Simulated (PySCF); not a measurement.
**NBrO (nitrosyl bromide): levels of theory compared**

Wanted: a comparison of 6 runs (B2PLYP/STO-6G, r2SCAN/STO-6G, MP2/STO-6G, BCCD(T)/STO-6G, CCSDT/STO-6G, QCISD(T)/STO-6G) of NBrO (nitrosyl bromide). 

The results are computed with PySCF 2.14.0.

**1. The molecule**

The species is NBrO (3 atoms), meant as a singlet with charge 0. As SMILES, `O=NBr`. The N2–Br3 distance was set to 2.975 Å, away from the relaxed value. At this shape the atoms don't form one bonded unit as the SMILES string has it.

Bond lengths: O1–N2 1.157 Å. A long bond or contact: N2–Br3 2.975 Å.

**2. The energy at B2PLYP/STO-6G (run 1)**

Contents of calc.py:

```python
from pyscf import gto, dft, mp

molecule = gto.M(
    atom=[
    ('O', (1.336326, -1.539879, 0.569747)),
    ('N', (0.320846, -1.483419, 0.017417)),
    ('Br', (-0.865960, 1.220600, -0.345330)),
],
    verbose=3,
    spin=0,
    max_memory=1860,
    basis='sto-6g',
)

ks = dft.RKS(molecule, xc='0.53*HF + 0.47*B88, 0.73*LYP')
ks.conv_tol = 1e-10
ks.grids.level = 5
ks.kernel()
if not ks.converged:
    ks = ks.newton().run(ks.mo_coeff, ks.mo_occ)

pt = mp.MP2(ks, frozen=11).run()
etot = ks.e_tot + 0.27 * pt.e_corr
print('PT2 part  %.8f' % (0.27 * pt.e_corr))
print('E(%s) = %.9f' % ('B2PLYP', etot))
```

On the command line:

```sh
$ OMP_NUM_THREADS=1 python calc.py
```

The program printed:

```text
converged SCF energy = -2689.74951539517
E(RMP2) = -2690.08081578397  E_corr = -0.331300388805128
E(SCS-RMP2) = -2690.09873635098  E_corr = -0.349220955808159
PT2 part  -0.08945110
E(B2PLYP) = -2689.838966500
```

It took 21 s on 1 thread of Arm Neoverse V1, shared host; peak memory 0.23 GiB.

**3. A single-point energy at r2SCAN/STO-6G (run 2)**

Contents of calc.py:

```python
from pyscf import gto, dft

mol = gto.M(
    atom='''
O    1.336326  -1.539879   0.569747
N    0.320846  -1.483419   0.017417
Br  -0.865960   1.220600  -0.345330
''',
    basis='sto-6g',
    verbose=4,
    max_memory=1860,
)

calc0 = dft.RKS(mol)
calc0.xc = 'r2scan'
calc0.conv_tol = 1e-10
calc0.grids.level = 5
calc0.kernel()
if not calc0.converged:
    calc0 = calc0.newton().run(calc0.mo_coeff, calc0.mo_occ)

e_tot = calc0.e_tot
print(f'total energy: {e_tot:.8f} hartree')
```

On the command line:

```sh
$ OMP_NUM_THREADS=1 python calc.py
```

The program printed:

```text
PySCF version 2.14.0

[... 71 lines left out ...]
WARN: HOMO -0.0388219009451614 == LUMO -0.0383667955470118
[... 27 lines left out ...]
SCF not converged.
[... 62 lines left out ...]
converged SCF energy = -2690.42950210853
total energy: -2690.42950211 hartree
```

Wall time 51 s (1 thread of Arm Neoverse V1, shared host); peak memory 0.29 GiB.

Runs 3 to 5 aren't shown in full; the table further down has their settings and results.

**4. The energy at QCISD(T)/STO-6G (run 6)**

Contents of start.xyz:

```xyz
3

O      1.336326    -1.539879     0.569747
N      0.320846    -1.483419     0.017417
Br    -0.865960     1.220600    -0.345330
```

Contents of calc.py:

```python
from pyscf import gto, scf, cc

mol = gto.M(
    atom='start.xyz',
    spin=0,
    basis='sto-6g',
    verbose=3,
    max_memory=1860,
)

calc0 = scf.RHF(mol)
calc0.conv_tol = 1e-10
calc0.kernel()
if not calc0.converged:
    calc0 = calc0.newton().run(calc0.mo_coeff, calc0.mo_occ)

mycc = cc.QCISD(calc0, frozen=11)
mycc.kernel()
e_t = mycc.qcisd_t()
e_final = mycc.e_tot + e_t
print(f'total energy: {e_final:.8f} hartree')
```

On the command line:

```sh
$ OMP_NUM_THREADS=1 python calc.py
```

The program printed:

```text
converged SCF energy = -2688.23475125998
E(QCISD) = -2688.485429307379  E_corr = -0.2506780474004995
QCISD(T) correction = -0.0282527852034908
total energy: -2688.51368209 hartree
```

Wall time 1.6 s (1 thread of Arm Neoverse V1, shared host); peak memory 0.1 GiB.

**5. All runs side by side**

```tsv
run	level	frozen core orbitals	integration grid	energy (Eh)	dipole moment (D) of the reference	HOMO energy (eV)	LUMO energy (eV)	wall time
1	B2PLYP/STO-6G	11	5	-2689.838967	3.63	-5.02	-1.20	21 s
2	r2SCAN/STO-6G	–	5	-2690.429502	3.19	-3.12	-3.11	51 s
3	MP2/STO-6G	11	–	-2688.460736	4.22	-5.87	0.46	1.4 s
4	BCCD(T)/STO-6G	11	–	-2688.511472	–	–	–	2.4 s
5	CCSDT/STO-6G	11	–	-2688.506241	4.22	-5.87	0.46	7.8 s
6	QCISD(T)/STO-6G	11	–	-2688.513682	4.22	-5.87	0.46	1.6 s
```

**6. Results**

| quantity | value |
| --- | --- |
| run 6: total energy | -2688.51368 Eh |
| run 6: dipole moment (Hartree–Fock density) | 4.22 D |
| run 6: HOMO energy (Hartree–Fock orbitals) | -5.87 eV |
| run 6: LUMO energy (Hartree–Fock orbitals) | 0.46 eV |
| run 6: HOMO–LUMO gap (Hartree–Fock orbitals) | 6.32 eV |
| run 6: correlation energy (11 core orbitals frozen) | -278.9 mEh |
| run 6: (T) correction | -28.25 mEh |
| run 6: T1 diagnostic | 0.026 |

Totals of different functionals can't be ranked against each other. In runs 5, 6 the T1 diagnostic is large, so a single reference may not serve. In runs 1, 2, 3, 4, 5, 6 the basis is minimal, so dipoles, gaps and forces are rough. All runs together took 85 s, the longest 51 s.
